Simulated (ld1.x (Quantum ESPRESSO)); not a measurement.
# Pseudopotential generation for gallium: PAW, PBE

Task: generate the file, and judge it by its errors in other configurations, its logarithmic derivatives, its ghosts and its cutoff.

Method: ld1.x (Quantum ESPRESSO) 7.5, PBE, scalar-relativistic.

### 1 The atom and the settings

The settings as typed:

```json
{
  "element": "gallium (Ga, Z = 31)",
  "type": "PAW",
  "frozen core": "[Ar]",
  "valence charge": "13",
  "reference configuration": "3d10 4s1.5 4p1.5",
  "partial waves": "4s (bound): rcut 1.40, rcutus 1.75 bohr; 4s channel at -0.35 Ry: rcut 1.40, rcutus 1.75 bohr; 4p (bound): rcut 1.60, rcutus 1.95 bohr; 4p channel at 0.15 Ry: rcut 1.60, rcutus 1.95 bohr; 3d (bound): rcut 0.85, rcutus 1.00 bohr; 3d channel at 0.4 Ry: rcut 0.85, rcutus 1.00 bohr",
  "local potential": "all-electron potential smoothed inside 1.65 bohr (lloc = -1)",
  "core correction": "not asked for",
  "augmentation charge": "PSQ, inside the norm-conserving radii"
}
```

An earlier all-electron run gives the scale for the radii.

All-electron outer shells of the reference configuration (PBE, scalar-relativistic, ld1.x):

| shell | level (eV) | outermost node (bohr) | outermost maximum (bohr) |
| --- | --- | --- | --- |
| 3s | -149.12 | 0.27 | 0.56 |
| 3p | -99.85 | 0.24 | 0.56 |
| 3d | -20.12 | – | 0.53 |
| 4s | -9.52 | 0.81 | 1.87 |
| 4p | -2.98 | 0.87 | 2.50 |

### 2 Generating the potential

Ga.in reads:

```
 &input
   title='Ga', zed=31., rel=1, dft='PBE', iswitch=3,
   config='[Ar] 3d10 4s1.5 4p1.5',
   nld=3, rlderiv=2.15, eminld=-3.0, emaxld=5.0, deld=0.02
 /
 &inputp
   pseudotype=3, lpaw=.true., tm=.true., lloc=-1, rcloc=1.65,
   nlcc=.false.,
   which_augfun='PSQ', rmatch_augfun_nc=.true.,
   file_pseudopw='Ga.UPF', file_wfcaegen='ae.wfc', file_wfcncgen='nc.wfc', file_beta='beta', file_chi='chi', file_wfcusgen='us.wfc'
 /
6
4S  1  0   1.50   0.00  1.40  1.75  0.0
4S  1  0   0.00  -0.35  1.40  1.75  0.0
4P  2  1   1.50   0.00  1.60  1.95  0.0
4P  2  1   0.00   0.15  1.60  1.95  0.0
3D  3  2  10.00   0.00  0.85  1.00  0.0
3D  3  2   0.00   0.40  0.85  1.00  0.0
 &test
   configts(1)='3d10 4s1.5 4p1.5'
 /
```

The run is started by

```
$ ld1.x < Ga.in > Ga.out
```

The output, Ga.out (without the banner and most projector matrices):

```text
     Program LD1 v.7.5
     --------------------------- All-electron run ----------------------------

     Ga
     scalar relativistic calculation

     atomic number is 31.00
     dft =PBE   lsd =0 sic =0 latt =0  beta=0.20 tr2=1.0E-14
     Exchange-correlation= PBE
                           (   1   4   3   4   0   0   0)
     mesh =1205 r(mesh) = 101.09016 a.u. xmin = -7.00 dx = 0.01250
     1 Ry =  13.60569312 eV, c = 137.03599908

     n l     nl                  e(Ry)          e(Ha)          e(eV)
     1 0     1S 1( 2.00)      -751.9623      -375.9811    -10230.9678
     2 0     2S 1( 2.00)       -92.8495       -46.4248     -1263.2818
     2 1     2P 1( 6.00)       -80.8335       -40.4167     -1099.7953
     3 0     3S 1( 2.00)       -10.9603        -5.4801      -149.1218
     3 1     3P 1( 6.00)        -7.3392        -3.6696       -99.8548
     3 2     3D 1(10.00)        -1.4790        -0.7395       -20.1234
     4 0     4S 1( 1.50)        -0.6997        -0.3499        -9.5201
     4 1     4P 1( 1.50)        -0.2189        -0.1095        -2.9788

     final scf error:  7.3E-15 reached in  29 iterations

     Etot =   -3887.641863 Ry,   -1943.820931 Ha,  -52894.062155 eV

     Ekin =    3953.732871 Ry,    1976.866436 Ha,   53793.276136 eV
     Encl =   -9366.674892 Ry,   -4683.337446 Ha, -127440.104162 eV
     Eh   =    1676.175873 Ry,     838.087936 Ha,   22805.534542 eV
     Exc  =    -150.875714 Ry,     -75.437857 Ha,   -2052.768670 eV

     normalization and overlap integrals

     s(1S/1S) =  1.000000  <r> =   0.0486  <r2> =    0.0032  r(max) =   0.0319
     s(2S/2S) =  1.000000  <r> =   0.2178  <r2> =    0.0560  r(max) =   0.1833
     s(2P/2P) =  1.000000  <r> =   0.1907  <r2> =    0.0446  r(max) =   0.1464
     s(3S/3S) =  1.000000  <r> =   0.6518  <r2> =    0.4906  r(max) =   0.5647
     s(3P/3P) =  1.000000  <r> =   0.6791  <r2> =    0.5441  r(max) =   0.5647
     s(3D/3D) =  1.000000  <r> =   0.8085  <r2> =    0.8566  r(max) =   0.5305
     s(4S/4S) =  1.000000  <r> =   2.3164  <r2> =    6.2373  r(max) =   1.8748
     s(4P/4P) =  1.000000  <r> =   3.3081  <r2> =   13.1771  r(max) =   2.4993

     ------------------------ End of All-electron run ------------------------

     --------------------- Generating PAW atomic setup --------------------

      Generating local potential from pseudized AE potential:
      Matching radius rcloc =   1.6500

      Local pseudo, rcloc= 1.634 Estimated cut-off energy=     9.17 Ry

      Computing core charge for PAW:

       r > 0.31 : true rho core
       r < 0.31 : rho core = a sin(br)/r    a=  71.87  b=   7.87

      Integrated core pseudo-charge :  11.32
      Wfc-us  4S rcutus= 1.761  Estimated cut-off energy=    14.02 Ry
      Wfc-us  4S rcutus= 1.761  Estimated cut-off energy=    14.49 Ry
      Wfc-us  4P rcutus= 1.946  Estimated cut-off energy=    19.02 Ry
      Wfc-us  4P rcutus= 1.946  Estimated cut-off energy=    19.50 Ry
      Wfc-us  3D rcutus= 0.991  Estimated cut-off energy=   117.58 Ry
      Wfc-us  3D rcutus= 0.991  Estimated cut-off energy=   132.99 Ry

     Required augmentation: PSQ   radius:    1.950000

     Q pseudized with Bessel functions
     Expected ecutrho=     600.9550 due to l1=  2   l2=  2

     Estimated PAW energy = -277.476847 Ryd

     The PAW screened D coefficients
     0.89441     0.85457     0.00000     0.00000     0.00000     0.00000
     0.85457     0.81657     0.00000     0.00000     0.00000     0.00000
     0.00000     0.00000     0.22084     0.28806     0.00000     0.00000
     0.00000     0.00000     0.28806     0.37573     0.00000     0.00000
     0.00000     0.00000     0.00000     0.00000    -6.88731    -3.96425
     0.00000     0.00000     0.00000     0.00000    -3.96425    -2.28825

     The PAW descreened D coefficients (US)
     0.76470     0.71775     0.00000     0.00000     0.00000     0.00000
     0.71775     0.67360     0.00000     0.00000     0.00000     0.00000
     0.00000     0.00000     0.23300     0.29302     0.00000     0.00000
     0.00000     0.00000     0.29302     0.36818     0.00000     0.00000
     0.00000     0.00000     0.00000     0.00000    -3.40043    -1.60048
     0.00000     0.00000     0.00000     0.00000    -1.60048    -0.72574

     ------------------- End of pseudopotential generation -------------------

     [... the all-electron block is printed once more ...]


     Computing logarithmic derivative in   2.13781
     Computing logarithmic derivative in   2.13781
     Computing the partial wave expansion
     R is outside the sphere for l=    0 j= 0.00
     R is outside the sphere for l=    0 j= 0.00
     R is outside the sphere for l=    1 j= 0.00
     R is outside the sphere for l=    1 j= 0.00
     R is outside the sphere for l=    2 j= 0.00
     R is outside the sphere for l=    2 j= 0.00

     ---------------------- Testing the pseudopotential ----------------------

     Ga
     scalar relativistic calculation

     atomic number is 31.00   valence charge is 13.00
     dft = SLA  PW   PBX  PBC   lsd =0 sic =0 latt =0  beta=0.20 tr2=1.0E-14
     mesh =1205 r(mesh) = 101.09016 xmin = -7.00 dx = 0.01250

     n l     nl             e AE (Ry)        e PS (Ry)    De AE-PS (Ry)
     3 2     3D   1(10.00)       -1.47904       -1.47890       -0.00015
     1 0     4S   1( 1.50)       -0.69971       -0.69966       -0.00005
     2 1     4P   1( 1.50)       -0.21894       -0.21890       -0.00004

     eps = 3.0E-15  iter =  8

     Etot =   -3887.641863 Ry,   -1943.820931 Ha,  -52894.062155 eV
     Etotps =  -277.476551 Ry,    -138.738275 Ha,   -3775.260796 eV

     Ekin =     268.398681 Ry,     134.199341 Ha,    3651.750091 eV
     Encl =    -539.672597 Ry,    -269.836299 Ha,   -7342.619747 eV
     Ehrt =     144.673198 Ry,      72.336599 Ha,    1968.379129 eV
     Ecxc =    -150.875832 Ry,     -75.437916 Ha,   -2052.770270 eV

     ---------------------- End of pseudopotential test ----------------------
```

Wall time 1.5 s (1 thread of Neoverse-V2, shared host). (Generation and the later configuration tests together.)

Partial waves on a coarse radial grid (AE all-electron, PS pseudo):

| r (bohr) | 4p AE | 4p PS |
| --- | --- | --- |
| 0.098 | 0.1248 | 0.0027 |
| 0.195 | 0.0576 | 0.0108 |
| 0.292 | -0.0844 | 0.0239 |
| 0.390 | -0.1833 | 0.0421 |
| 0.488 | -0.2148 | 0.0647 |
| 0.585 | -0.1935 | 0.0910 |
| 0.682 | -0.1399 | 0.1205 |
| 0.780 | -0.0689 | 0.1530 |
| 0.878 | 0.0083 | 0.1876 |
| 0.975 | 0.0844 | 0.2232 |
| 1.072 | 0.1566 | 0.2595 |
| 1.170 | 0.2238 | 0.2963 |
| 1.268 | 0.2842 | 0.3326 |
| 1.365 | 0.3372 | 0.3676 |
| 1.463 | 0.3839 | 0.4013 |
| 1.560 | 0.4239 | 0.4327 |
| 1.658 | 0.4583 | 0.4619 |
| 1.755 | 0.4869 | 0.4879 |
| 1.852 | 0.5106 | 0.5107 |
| 1.950 | 0.5300 | 0.5300 |
| 2.047 | 0.5451 | 0.5451 |
| 2.145 | 0.5567 | 0.5567 |
| 2.242 | 0.5648 | 0.5648 |
| 2.340 | 0.5700 | 0.5700 |
| 2.438 | 0.5726 | 0.5726 |
| 2.535 | 0.5728 | 0.5728 |

### 3 Transferability test

Ga.test.in reads:

```
 &input
   title='Ga', zed=31., rel=1, dft='PBE', iswitch=2,
   config='[Ar] 3d10 4s1.5 4p1.5'
 /
 &test
   file_pseudo='Ga.UPF', nconf=8,
   configts(1)='3d10 4s1.5 4p1.5',
   configts(2)='3d10 4s2 4p1',
   configts(3)='3d10 4s2 4p0',
   configts(4)='3d10 4s1 4p0',
   configts(5)='3d10 4s0 4p0',
   configts(6)='3d9 4s0 4p0',
   configts(7)='3d10 4s2 4p0.5',
   configts(8)='3d10 4s0 4p3'
 /
```

The run is started by

```
$ ld1.x < Ga.test.in > Ga.test.out
```

Ga.test.out, the pseudopotential blocks, each with the warnings that came before it:

```text
     ---------------------- Testing the pseudopotential ----------------------

     Ga
     scalar relativistic calculation

     atomic number is 31.00   valence charge is 13.00
     dft =SLA  PW   PBX  PBC   lsd =0 sic =0 latt =0  beta=0.20 tr2=1.0E-14
     mesh =1205 r(mesh) = 101.09016 xmin = -7.00 dx = 0.01250

     n l     nl             e AE (Ry)        e PS (Ry)    De AE-PS (Ry)
     3 2     3D   1(10.00)       -1.47904       -1.47890       -0.00015
     1 0     4S   1( 1.50)       -0.69971       -0.69966       -0.00005
     2 1     4P   1( 1.50)       -0.21894       -0.21890       -0.00004

     eps = 3.0E-15  iter =  8

     Etot =   -3887.641863 Ry,   -1943.820931 Ha,  -52894.062155 eV
     Etotps =  -277.476551 Ry,    -138.738275 Ha,   -3775.260796 eV

     Ekin =     268.398681 Ry,     134.199341 Ha,    3651.750091 eV
     Encl =    -539.672597 Ry,    -269.836299 Ha,   -7342.619747 eV
     Ehrt =     144.673198 Ry,      72.336599 Ha,    1968.379129 eV
     Ecxc =    -150.875832 Ry,     -75.437916 Ha,   -2052.770270 eV

     ---------------------- End of pseudopotential test ----------------------

     ---------------------- Testing the pseudopotential ----------------------

     Ga
     [...]
     n l     nl             e AE (Ry)        e PS (Ry)    De AE-PS (Ry)
     3 2     3D   1(10.00)       -1.40782       -1.40742       -0.00040
     1 0     4S   1( 2.00)       -0.65769       -0.65767       -0.00002
     2 1     4P   1( 1.00)       -0.18956       -0.18952       -0.00004

     eps = 1.4E-15  iter = 10

     Etot =   -3887.879138 Ry,   -1943.939569 Ha,  -52897.290452 eV
     Etotps =  -277.713840 Ry,    -138.856920 Ha,   -3778.489285 eV
     dEtot_ae =      -0.237276 Ry
     dEtot_ps =      -0.237290 Ry,   Delta E=       0.000014 Ry

     [...]
     ---------------------- End of pseudopotential test ----------------------

     ---------------------- Testing the pseudopotential ----------------------

     Ga
     [...]
     n l     nl             e AE (Ry)        e PS (Ry)    De AE-PS (Ry)
     3 2     3D   1(10.00)       -2.01549       -2.01504       -0.00044
     1 0     4S   1( 2.00)       -1.20034       -1.20019       -0.00015
     2 1     4P   1( 0.00)       -0.66647       -0.66630       -0.00018

     eps = 1.0E-16  iter =  9

     Etot =   -3887.461073 Ry,   -1943.730537 Ha,  -52891.602393 eV
     Etotps =  -277.295823 Ry,    -138.647912 Ha,   -3772.801874 eV
     dEtot_ae =       0.180789 Ry
     dEtot_ps =       0.180727 Ry,   Delta E=       0.000062 Ry

     [...]
     ---------------------- End of pseudopotential test ----------------------

     ---------------------- Testing the pseudopotential ----------------------

     Ga
     [...]
     n l     nl             e AE (Ry)        e PS (Ry)    De AE-PS (Ry)
     3 2     3D   1(10.00)       -2.89274       -2.89425        0.00152
     1 0     4S   1( 1.00)       -1.91606       -1.91491       -0.00115
     2 1     4P   1( 0.00)       -1.30377       -1.30264       -0.00113

     eps = 4.7E-15  iter = 13

     Etot =   -3885.908206 Ry,   -1942.954103 Ha,  -52870.474558 eV
     Etotps =  -275.743334 Ry,    -137.871667 Ha,   -3751.679177 eV
     dEtot_ae =       1.733656 Ry
     dEtot_ps =       1.733217 Ry,   Delta E=       0.000439 Ry

     [...]
     ---------------------- End of pseudopotential test ----------------------

     ---------------------- Testing the pseudopotential ----------------------

     Ga
     [...]
     n l     nl             e AE (Ry)        e PS (Ry)    De AE-PS (Ry)
     3 2     3D   1(10.00)       -3.85756       -3.86569        0.00812  !
     1 0     4S   1( 0.00)       -2.68834       -2.68783       -0.00051
     2 1     4P   1( 0.00)       -1.99942       -1.99692       -0.00250

     eps = 5.3E-15  iter =  9

     Etot =   -3883.609747 Ry,   -1941.804873 Ha,  -52839.202424 eV
     Etotps =  -273.446410 Ry,    -136.723205 Ha,   -3720.427938 eV
     dEtot_ae =       4.032116 Ry
     dEtot_ps =       4.030141 Ry,   Delta E=       0.001975 Ry

     [...]
     ---------------------- End of pseudopotential test ----------------------

     Warning: n=3, l=2 expected 0 nodes, found 1
     ---------------------- Testing the pseudopotential ----------------------

     Ga
     [...]
     n l     nl             e AE (Ry)        e PS (Ry)    De AE-PS (Ry)
     3 2     3D   1( 9.00)       -5.56487       -5.63054        0.06567  !
     1 0     4S   1( 0.00)       -3.74360       -3.73687       -0.00674  !
     2 1     4P   1( 0.00)       -2.94776       -2.96592        0.01816  !

     eps = 6.0E-15  iter = 14

     Etot =   -3878.914899 Ry,   -1939.457449 Ha,  -52775.325765 eV
     Etotps =  -268.716282 Ry,    -134.358141 Ha,   -3656.071272 eV
     dEtot_ae =       8.726964 Ry
     dEtot_ps =       8.760268 Ry,   Delta E=      -0.033305 Ry

     [...]
     ---------------------- End of pseudopotential test ----------------------

     ---------------------- Testing the pseudopotential ----------------------

     Ga
     [...]
     n l     nl             e AE (Ry)        e PS (Ry)    De AE-PS (Ry)
     3 2     3D   1(10.00)       -1.68964       -1.68917       -0.00048
     1 0     4S   1( 2.00)       -0.91338       -0.91333       -0.00006
     2 1     4P   1( 0.50)       -0.41320       -0.41312       -0.00008

     eps = 1.1E-15  iter = 10

     Etot =   -3887.729917 Ry,   -1943.864958 Ha,  -52895.260192 eV
     Etotps =  -277.564636 Ry,    -138.782318 Ha,   -3776.459261 eV
     dEtot_ae =      -0.088054 Ry
     dEtot_ps =      -0.088085 Ry,   Delta E=       0.000031 Ry

     [...]
     ---------------------- End of pseudopotential test ----------------------

     ---------------------- Testing the pseudopotential ----------------------

     Ga
     [...]
     n l     nl             e AE (Ry)        e PS (Ry)    De AE-PS (Ry)
     3 2     3D   1(10.00)       -1.67078       -1.67171        0.00093
     1 0     4S   1( 0.00)       -0.80735       -0.80712       -0.00023
     2 1     4P   1( 3.00)       -0.29537       -0.29531       -0.00006

     eps = 2.7E-15  iter = 15

     Etot =   -3886.896388 Ry,   -1943.448194 Ha,  -52883.919461 eV
     Etotps =  -276.731140 Ry,    -138.365570 Ha,   -3765.118966 eV
     dEtot_ae =       0.745474 Ry
     dEtot_ps =       0.745411 Ry,   Delta E=       0.000063 Ry

     [...]
     ---------------------- End of pseudopotential test ----------------------
```

Excitation and ionisation energies from 3d10 4s1.5 4p1.5, with the error of the potential. A star marks tests that logged a warning.

| valence configuration | charge | ΔE all-electron (eV) | error AE − PS (meV) |
| --- | --- | --- | --- |
| 3d10 4s2 4p1 | 0 | -3.228 | +0.2 |
| 3d10 4s2 4p0 | +1 | 2.460 | +0.8 |
| 3d10 4s1 4p0 | +2 | 23.588 | +6.0 |
| 3d10 4s0 4p0 | +3 | 54.860 | +27 |
| 3d9 4s0 4p0 * | +4 | 118.736 | -453 |
| 3d10 4s2 4p0.5 | +0.5 | -1.198 | +0.4 |
| 3d10 4s0 4p3 | 0 | 10.143 | +0.9 |

### 4 Does it scatter like the atom?

Taken from the files of the generation run. The phase is arctan(r·u′/u) with u = r·R, unwrapped, with energies in Ry. A pole is an energy at which the radial function vanishes at the test radius. The pseudo phase is shifted by a multiple of π to meet the all-electron one at the reference energy. Levels narrower than the energy grid can be missing from the poles. The last column is the largest difference on the grid between −1 and +1 Ry.

```tsv
channel	radius (bohr)	reference (Ry)	poles AE	poles PS	window around the reference with phases within 0.05 rad (Ry)	largest difference near zero (rad)
s	2.14	-0.70	1.89	1.88	below 4.2	0.000
p	2.14	-0.22	3.29	3.23	the whole range	0.000
d	2.14	-1.48	-1.37	-1.37	the whole range	0.000
```

Phases (rad) along the scan:

| E (Ry) | p AE | p PS | d AE | d PS |
| --- | --- | --- | --- | --- |
| -3.00 | 1.261 | 1.261 | 1.298 | 1.298 |
| -2.52 | 1.225 | 1.225 | 1.263 | 1.263 |
| -2.04 | 1.175 | 1.175 | 1.186 | 1.186 |
| -1.56 | 1.101 | 1.101 | -0.183 | -0.181 |
| -1.08 | 0.978 | 0.978 | -1.768 | -1.767 |
| -0.60 | 0.748 | 0.749 | -1.867 | -1.867 |
| -0.12 | 0.261 | 0.262 | -1.940 | -1.940 |
| 0.36 | -0.501 | -0.501 | -2.030 | -2.030 |
| 0.84 | -1.013 | -1.013 | -2.166 | -2.165 |
| 1.32 | -1.256 | -1.256 | -2.410 | -2.410 |
| 1.80 | -1.385 | -1.387 | -2.900 | -2.898 |
| 2.28 | -1.466 | -1.468 | -3.616 | -3.613 |
| 2.76 | -1.523 | -1.526 | -4.106 | -4.104 |
| 3.24 | -1.567 | -1.572 | -4.350 | -4.348 |
| 3.72 | -1.603 | -1.612 | -4.484 | -4.482 |
| 4.20 | -1.636 | -1.652 | -4.568 | -4.566 |
| 4.68 | -1.669 | -1.696 | -4.626 | -4.625 |

### 5 Plane-wave convergence, by spherical Bessel functions

A separate test, outside the generator: the pseudo-atom's Hamiltonian at the reference potential is diagonalised in spherical Bessel functions j_l(qr) that vanish at 20 bohr, with q² up to the cutoff.

All-electron valence levels (Ry): 4s -0.6997, 4p -0.2189, 3d -1.4790. The lowest levels of each channel (Ry) by cutoff; the last column sums, over occupied levels, occupation times the distance from the level at 400 Ry. A positive value is a state of the box, at any cutoff.

| cutoff (Ry) | s #1 | p #1 | d #1 | f #1 | Σ f·Δε (mRy) |
| --- | --- | --- | --- | --- | --- |
| 8 | -0.6941 | -0.2189 | 0.0443 | 0.1021 | 15242.1 |
| 18 | -0.6996 | -0.2189 | 0.0425 | 0.1021 | 15216.5 |
| 35 | -0.6997 | -0.2190 | -0.0669 | 0.1021 | 14122.2 |
| 55 | -0.6997 | -0.2190 | -1.0308 | 0.1021 | 4483.2 |
| 80 | -0.6998 | -0.2190 | -1.4218 | 0.1021 | 573.3 |
| 120 | -0.6998 | -0.2190 | -1.4774 | 0.1021 | 17.2 |
| 160 | -0.6998 | -0.2190 | -1.4784 | 0.1021 | 6.7 |
| 200 | -0.6998 | -0.2190 | -1.4789 | 0.1021 | 1.6 |
| 260 | -0.6998 | -0.2190 | -1.4790 | 0.1021 | 0.6 |
| 350 | -0.6998 | -0.2190 | -1.4791 | 0.1021 | 0.1 |
| 400 | -0.6998 | -0.2190 | -1.4791 | 0.1021 | 0.0 |

The sum stays within 10 mRy from 160 Ry and within 1 mRy from 260 Ry. The sum leaves out empty levels, which can need more. Ghost test: no level below the all-electron spectrum of its channel (s, p, d, f tested).

### 6 What came out

| quantity | value |
| --- | --- |
| cutoffs for 10 and 1 mRy, occupied levels | 160 Ry and 260 Ry |
| bound ghosts | none found |
| largest test error (AE − PS) | -453 meV, for 3d9 4s0 4p0 (this test logged a warning) |
| largest phase difference near zero energy, channels read | 0.000 rad |
| lowest eigenvalue of the overlap (Bessel basis) | 0.427 (s) |
| density cutoff estimated by the generator | 601 Ry |

By total energies transferability is poor: the largest error is 453 meV on 118.7 eV, for 3d9 4s0 4p0. That test lies far up in energy; among those under 40 eV, nearer to bonding, the largest error is 6.0 meV. The potential is very hard: the looser tolerance needs 160 Ry. The slowest level is 3d: taken alone it needs 160 Ry to come within 1 mRy, against 12 Ry for 4s. The Bessel-basis test finds no level below the valence levels. Near zero energy the phases of the channels with partial waves agree within 0.001 rad. These are tests on the free atom; a crystal test is still owed.
